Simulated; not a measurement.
# AcN (CsCl type): a single-point run

Aim: a sound single-point run of AcN (CsCl type). The structure is shown as the input types it.

Method: DFT r2SCAN, scalar-relativistic, plane waves, PAW.

1 further run of the same task is left out (it didn't finish).

### Step 1. The system as given

The structure is cubic, space group Pm-3m (No. 221). Conventional cell: a = 3.295 Å, b = 3.295 Å, c = 3.295 Å, α = 90.00°, β = 90.00°, γ = 90.00°. Ac (site symmetry m-3m) is surrounded by 8 N at 2.85 Å. N (site symmetry m-3m) is surrounded by 8 Ac at 2.85 Å.

Coordinates:

```cif
data_structure
_symmetry_space_group_name_H-M 'Pm-3m'
_symmetry_Int_Tables_number 221
_cell_length_a 3.2948
_cell_length_b 3.2948
_cell_length_c 3.2948
_cell_angle_alpha 90.000
_cell_angle_beta 90.000
_cell_angle_gamma 90.000
_cell_volume 35.77
loop_
_atom_site_label
_atom_site_type_symbol
_atom_site_symmetry_multiplicity
_atom_site_Wyckoff_symbol
_atom_site_fract_x
_atom_site_fract_y
_atom_site_fract_z
_atom_site_occupancy
Ac1 Ac 1 a 0.00000 0.00000 0.00000 1
N1 N 1 b 0.50000 0.50000 0.50000 1
```

### Step 2. The run

input.yaml

```yaml
crystal:
  lattice:
    - [3.2948424641, 0.0, 0.0]
    - [0.0, 3.2948424641, 0.0]
    - [0.0, 0.0, 3.2948424641]
  atoms:
    - { symbol: Ac, position: [0.0, 0.0, 0.0] }
    - { symbol: "N", position: [0.5, 0.5, 0.5] }
basis:
  ecutwfc: 600
  ecutrho_ratio: 5
kpoints:
  mp_grid: { grid: [10, 10, 10] }
hamiltonian:
  xc: r2scan
scf:
  occupations: { method: gaussian, width: 0.05 }
  max_iter: 75
output:
  forces: true
  stress: true
magnetization:
  spin_polarized: true
  initial_magnetization: 7
```

Command:

```
> dft run input.yaml --threads 2 --pin off --max-ram 3072MiB --backend cpu --events-out ev --progress --plain --runs-dir out
```

**Question.** How will this run end, and is anything wrong with its input?

The run converged and reported no error, with warnings (given moment on shells, seeded moment not kept, stability check not made). Its log warns: «where an SCF of this run starts from atoms to list the orders of its open shells, Ac (site 0, from 0) starts with 1.00 μB on its 6d shell ...»

In the input, magnetization.spin_polarized is true; magnetization.initial_magnetization is 7. The risk: unrealistic starting moment. The run ends with a total moment of 0.00 μB. It still converged here, which does not make the setting sound.

The test: delete magnetization.spin_polarized and magnetization.initial_magnetization (the default then holds).

Time and hardware: of two timed runs behind this (inputs of 2 atoms), the shorter took 8.6 s of wall time and the longer 27 s, on 2 threads of Arm Neoverse N1. Among them: r2SCAN single point, 8.6 s. The hosts were shared, so the times are rough. The program was a development build.
